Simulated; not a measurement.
# HgH2: a trial structure relaxed, part 2 of 2

Where does this trial cell of HgH2 go when cell and atoms are let free?

DFT PBE, scalar-relativistic, plane waves, PAW.

## Step 4: Coarse relaxation, continued

The end of the coarse run is made exact in the group found at a tolerance of 0.06 Å and reduced to its primitive cell.

File input.yaml:

```yaml
crystal:
  lattice:
    - [3.7077169912, 0.0, 0.0]
    - [0.0, 3.7077169912, 0.0]
    - [0.0, 0.0, 3.282710377]
  atoms:
    - { symbol: Hg, position: [0.5, 0.5, 0.5] }
    - { symbol: H, position: [0.5, 0.0, 0.5] }
    - { symbol: H, position: [0.0, 0.5, 0.5] }
basis:
  ecutwfc: 420
kpoints:
  mp_grid: { grid: [6, 6, 6] }
hamiltonian:
  xc: pbe
scf:
  occupations: { method: gaussian, width: 0.1 }
  lower_state_search: "off"
output:
  forces: true
  stress: true
  eigenvalues: true
relax:
  adjacent_minimum: "off"
  f_tol: 0.04
  max_steps: 70
  cell: { stress_tol: 0.4 }
```

Launch:

```sh
$ dft run input.yaml --threads 1 --pin off --max-ram 2560MiB --backend cpu --events-out ev --progress --plain --runs-dir out
```

The log of the run (excerpt; [...] marks lines left out):

```text
[...]
relax step   3: F+E_penalty+E_count = -13843.91212446 eV  Δ(F+E_penalty+E_count) = -4.928e-5 eV  max|allowed force component| = 1.887e-29 eV/Å  Δτ_max = 0.0000 Å  P = -0.301 GPa  Ω = 45.052 Å³  stress off target by 3.11e-1 GPa  SCF on the basis re-selected at this cell (its energy is not [...]
SCF converged after 4 iterations
Free energy (F): -13843.912124 eV
[...]
E sigma→0 (E₀):  -13843.910760 eV
Entropy (-TS):   -0.002728 eV (-0.909 meV/atom)
Fermi energy:    6.912276 eV
[...]
--- Forces (eV/Å), atoms counted from 1 ---
  atom   1  Hg     0.00000000    -0.00000000     0.00000000
  atom   2  H     -0.00000000    -0.00000000     0.00000000
  atom   3  H      0.00000000    -0.00000000     0.00000000
[...]
--- Stress (GPa, compression-positive) ---
       -0.311065      -0.000000      -0.000000
       -0.000000      -0.311065       0.000000
       -0.000000       0.000000      -0.280509
  P = ⅓ Tr σ = -0.3009 GPa (-3.009 kbar)
--- Band table (eV; the first three rows and the last of 40) ---
  k-point 0: bands = ["-108.7708", "-57.2101", "-57.2101", "-57.1377", "-2.7083", "-2.5602", "-1.0025", "-0.3392", "-0.1205", "-0.1205", "9.4597", "11.6452", "11.6452", "14.3187", "15.1778"]
[...]
--- Relaxed structure (2 steps of the walk, 2 accepted, 1 SCFs on fresh bases) ---
  F+E_penalty+E_count = -13843.91212446 eV   max|allowed force component| = 1.887e-29 eV/Å   (the final SCF, on the basis selected at the relaxed cell)
  cell:  # Å, volume = 45.0517 Å³
    - [3.7374757373903793, 3.7606804067871773e-34, 6.0170886508594835e-34]
    - [-2.5071202711914516e-35, 3.7374757373903793, -1.8803402033935886e-35]
    - [5.327364359358108e-34, -1.6648013622994087e-35, 3.2251867393671003]
  atoms:
    - { symbol: Hg, position: [0.5, 0.5, 0.5] }
    - { symbol: H, position: [0.5, 6.76351859569138e-36, 0.5] }
    - { symbol: H, position: [4.0581111574148825e-37, 0.5, 0.5] }
```

Wall time 9.2 s (1 thread of Arm Neoverse N1, shared host); peak memory 0.3 GiB.

## Step 5: Full relaxation

The end of the coarse run is made exact in the group found at a tolerance of 0.06 Å and reduced to its primitive cell.

File input.yaml:

```yaml
crystal:
  lattice:
    - [3.7374757374, 0.0, 0.0]
    - [0.0, 3.7374757374, 0.0]
    - [0.0, 0.0, 3.2251867394]
  atoms:
    - { symbol: Hg, position: [0.5, 0.5, 0.5] }
    - { symbol: H, position: [0.5, 0.0, 0.5] }
    - { symbol: H, position: [0.0, 0.5, 0.5] }
basis:
  ecutwfc: 420
kpoints:
  mp_grid: { grid: [12, 12, 14] }
hamiltonian:
  xc: pbe
scf:
  occupations: { method: gaussian, width: 0.1 }
output:
  forces: true
  stress: true
  eigenvalues: true
  write_density: true
  write_potential: true
  elf: true
  volumetric_format: npy
relax:
  adjacent_minimum: "off"
  f_tol: 0.01
  max_steps: 80
  cell: { stress_tol: 0.05 }
```

Launch:

```sh
$ dft run input.yaml --threads 1 --pin off --max-ram 2560MiB --backend cpu --events-out ev --progress --plain --runs-dir out
```

The log of the run (excerpt; [...] marks lines left out):

```text
Warning: RAYON_NUM_THREADS=1 ignored (pool sized by the plan → 1); use --threads N
[...]
[... 4 set-up lines as earlier in the session ...]
[...]
Crystal: 3 atoms, lattice volume = 45.052 Å³
Basis set: ecut = 420 eV, 899 PW (Γ), exchange–correlation on 50×50×48 points (8 copies of the dense FFT grid, shifted against one another)
Bands: 15, of which v1, the nominal top of the filled ones, is band 11 counted from 1 (10 counted from 0)
Symmetry: 16 space group operations
Space group: P4/mmm (ITA 123), of the structure as read, at distance tolerance 3.6e-5 Å
k-points: 224 of 2016
[...]
SCF iter   1: F=—  HF=-13843.885511 eV  |F-HF|=—  |Δ(HF+E_count)|=         —  Δρ=2.67e-3  dr2=1.20e-3  ethr=1.77e-3  ⟨swp⟩=5.5  Hψ=16878  notcnv=0
[...]
       -0.000000       0.003691      -0.000000
        0.000000      -0.000000       0.034969
  P = ⅓ Tr σ = 0.0141 GPa (0.141 kbar)
--- Band table (eV; the first three rows and the last of 224) ---
  k-point 0: bands = ["-109.0466", "-57.4813", "-57.4813", "-57.4396", "-2.9629", "-2.8247", "-1.1266", "-0.6156", "-0.4674", "-0.4674", "9.2271", "11.4596", "11.4596", "14.0035", "14.1121"]
[...]
--- Relaxed structure (4 steps of the walk, 4 accepted, 1 SCFs on fresh bases) ---
  F+E_penalty+E_count = -13843.89113343 eV   max|allowed force component| = 4.142e-30 eV/Å   (the final SCF, on the basis selected at the relaxed cell)
  cell:  # Å, volume = 46.5059 Å³
    - [3.736277964019424, -3.3378406699788225e-33, 2.670272535983058e-32]
    - [-3.3378406699788225e-33, 3.736277964019424, -7.4595681639678234e-34]
    - [2.3217196776727191e-32, -6.437098730389588e-34, 3.3314214270480575]
  atoms:
    - { symbol: Hg, position: [0.5, 0.5, 0.5000000000000001] }
    - { symbol: H, position: [0.5, 2.6572504051858746e-35, 0.5000000000000001] }
    - { symbol: H, position: [-1.1539445597140008e-35, 0.5, 0.5000000000000001] }
```

Wall time 79 s (1 thread of Arm Neoverse N1, shared host); peak memory 0.41 GiB.

Relaxation path:

| step | energy from step 1 (eV/cell) | largest force component (eV/Å) | pressure (GPa) | volume (Å³) |
| --- | --- | --- | --- | --- |
| 1 | 0.0000 | 0.0000 | 0.13 | 45.05 |
| 2 | -0.0020 | 0.0000 | 0.17 | 45.64 |
| 3 | -0.0024 | 0.0000 | 0.03 | 46.37 |
| 4 | -0.0024 | 0.0000 | 0.00 | 46.51 |
| 5 | -0.0034 | 0.0000 | 0.01 | 46.51 |

Step 1 is the start. Step 5 repeats the geometry before it on a plane-wave basis chosen anew for that cell, so its energy need not be comparable with the rows above.

|  | before | after | change |
| --- | --- | --- | --- |
| a (Å) | 3.737 | 3.736 | 0.0 % |
| b (Å) | 3.737 | 3.736 | 0.0 % |
| c (Å) | 3.225 | 3.331 | +3.3 % |
| volume (Å³/atom) | 15.02 | 15.50 | +3.2 % |
| shortest distance (Å) | 1.869 | 1.868 | 0.0 % |
| space group (0.01 Å) | P4/mmm | P4/mmm | same |

Forces and stress were held to the start's 16 operations: a distortion of lower symmetry was not tested.

Density in a lattice plane of the grid's cell (edges 3.74 and 3.74 Å, at 0.500 of the third edge), which holds Hg and H.

Ten even steps from '0' (0.01 e/Å³) to '9' (15.88 e/Å³):
```
000000000000000000000000
000000000000000000000000
000000000000000000000000
000000000000000000000000
000000000000000000000000
000000000011111000000000
000000001233433210000000
000000012356665321000000
000000012468986421000000
000000013579997531000000
000000012468986421000000
000000012356665321000000
000000001233433210000000
000000000011111000000000
000000000000000000000000
000000000000000000000000
000000000000000000000000
000000000000000000000000
000000000000000000000000
000000000000000000000000
```
Columns run along the first of these edges and rows up along the second, over one cell in 24 and 20 even steps from the bottom left corner. Atoms in the plane (fractional): Hg at (0.50, 0.50), H at (0.50, 0.00), H at (1.00, 0.50).

ELF in the same plane.

Ten even steps from ' ' (0.01) to '@' (1.00):
```
        ..::==**%%@@@@@@@@@@@@@@%%**==::..      
        ....--==**##%%%%@@%%%%##**==--....      
        ....::--====++++++++++====--::....      
::::......::::::------------------::::::......::
++==--::::::::::::--------------::::::::::::--==
####++==--::::------==========------::::--==++##
@@%%##++--::::--==================--::::--++##%%
@@@@%%**==------==++++++++++++++==------==**%%@@
@@@@@@##==------==++++******++++==------==##@@@@
@@@@@@##==------==++****##****++==------==##@@@@
@@@@@@##==------==++++******++++==------==##@@@@
@@@@%%**==------==++++++++++++++==------==**%%@@
@@%%##++--::::--==================--::::--++##%%
####++==--::::------==========------::::--==++##
++==--::::::::::::--------------::::::::::::--==
::::......::::::------------------::::::......::
        ....::--====++++++++++====--::....      
        ....--==**##%%%%@@%%%%##**==--....      
        ..::==**%%@@@@@@@@@@@@@@%%**==::..      
        ..::++##%%@@@@@@@@@@@@@@%%##++::..      
```
Columns run along the first of these edges and rows up along the second, over one cell in 24 and 20 even steps from the bottom left corner. Atoms in the plane (fractional): Hg at (0.50, 0.50), H at (0.50, 0.00), H at (1.00, 0.50).

Both are smooth fields of the valence electrons: close to the nuclei they are not physical.

Outside the cores ELF peaks at 1.00 at H.

## Step 6: Changing settings: occupations.method methfessel_paxton, occupations.width 0.025

File input.yaml:

```yaml
crystal:
  lattice:
    - [3.736277964, 0.0, 0.0]
    - [0.0, 3.736277964, 0.0]
    - [0.0, 0.0, 3.331421427]
  atoms:
    - { symbol: Hg, position: [0.5, 0.5, 0.5] }
    - { symbol: H, position: [0.5, 0.0, 0.5] }
    - { symbol: H, position: [0.0, 0.5, 0.5] }
basis:
  ecutwfc: 420
kpoints:
  mp_grid: { grid: [12, 12, 14] }
hamiltonian:
  xc: pbe
scf:
  occupations: { method: methfessel_paxton, width: 0.025 }
output:
  forces: true
  eigenvalues: true
  stress: true
```

Launch:

```sh
$ dft run input.yaml --threads 1 --pin off --max-ram 2560MiB --backend cpu --events-out ev --progress --plain --runs-dir out
```

The log of the run (excerpt; [...] marks lines left out):

```text
Warning: RAYON_NUM_THREADS=1 ignored (pool sized by the plan → 1); use --threads N
[...]
[... 4 set-up lines as earlier in the session ...]
[...]
Crystal: 3 atoms, lattice volume = 46.506 Å³
Basis set: ecut = 420 eV, 907 PW (Γ), exchange–correlation on 50×50×48 points (8 copies of the dense FFT grid, shifted against one another)
Bands: 15, of which v1, the nominal top of the filled ones, is band 11 counted from 1 (10 counted from 0)
[... 2 set-up lines as earlier in the session ...]
k-points: 224 of 2016
[...]
SCF iter   1: F=—  HF=-13843.887580 eV  |F-HF|=—  |Δ(HF+E_count)|=         —  Δρ=2.58e-3  dr2=1.26e-3  ethr=1.77e-3  ⟨swp⟩=6.0  Hψ=17143  notcnv=0
[...]
Stability not checked: this state was not tested for a lower state beside it, because cold or Methfessel-Paxton smearing, or corrected tetrahedra, fill the levels in a way that the test cannot read (fill_not_monotonic; see scf.lower_state_search)
Free energy (F): -13843.890055 eV
[...]
E sigma→0 (E₀):  -13843.890039 eV
Entropy (-TS):   -0.000065 eV (-0.022 meV/atom)
Fermi energy:    6.477796 eV
[...]
--- Forces (eV/Å), atoms counted from 1 ---
  atom   1  Hg     0.00000000     0.00000000     0.00000000
  atom   2  H     -0.00000000     0.00000000     0.00000000
  atom   3  H      0.00000000    -0.00000000     0.00000000
[...]
--- Stress (GPa, compression-positive) ---
       -0.026088       0.000000       0.000000
        0.000000      -0.026088       0.000000
        0.000000       0.000000       0.088017
  P = ⅓ Tr σ = 0.0119 GPa (0.119 kbar)
--- Band table (eV; the first three rows and the last of 224) ---
  k-point 0: bands = ["-109.0468", "-57.4815", "-57.4815", "-57.4399", "-2.9629", "-2.8248", "-1.1270", "-0.6158", "-0.4677", "-0.4677", "9.2272", "11.4595", "11.4595", "14.0035", "14.1120"]
[...]
```

Wall time 13 s (1 thread of Arm Neoverse N1, shared host); peak memory 0.39 GiB.

```
    run     ending        energy change  pressure (GPa)  gap (eV)  force (eV/Å)  cycles  time
 step 5  converged                    0             0.0      0.00          0.00       -  79 s
variant  converged  +0.1 meV/atom (σ→0)             0.0      0.00          0.00       6  13 s
```

Changing the smearing hardly moves the energy: +0.1 meV/atom.

## Step 7: What came out

This closing draws on all 2 parts. Changes of volume or cell count from the first structure of part 1.

| quantity | value |
| --- | --- |
| symmetry at the end (tolerance 0.05 Å) | space group P4/mmm (No. 123) |
| conventional cell | a = 3.736 Å, b = 3.736 Å, c = 3.331 Å, α = 90.00°, β = 90.00°, γ = 90.00° |
| volume | 15.50 Å³/atom |
| energy over the elements (uncorrected; H, N, O, F and Cl as molecules) | +0.43 eV/atom |
| gap on the mesh | none (metal) |

The symmetry goes from space group P4mm (No. 99) to space group P4/mmm (No. 123), and the volume per atom shrinks by 1.9 % from the first guess. With a positive formation energy it can't be a ground state. No finished test with a distortion of lower symmetry is shown, so the end may be a saddle point. The runs treat Hg without spin-orbit coupling.
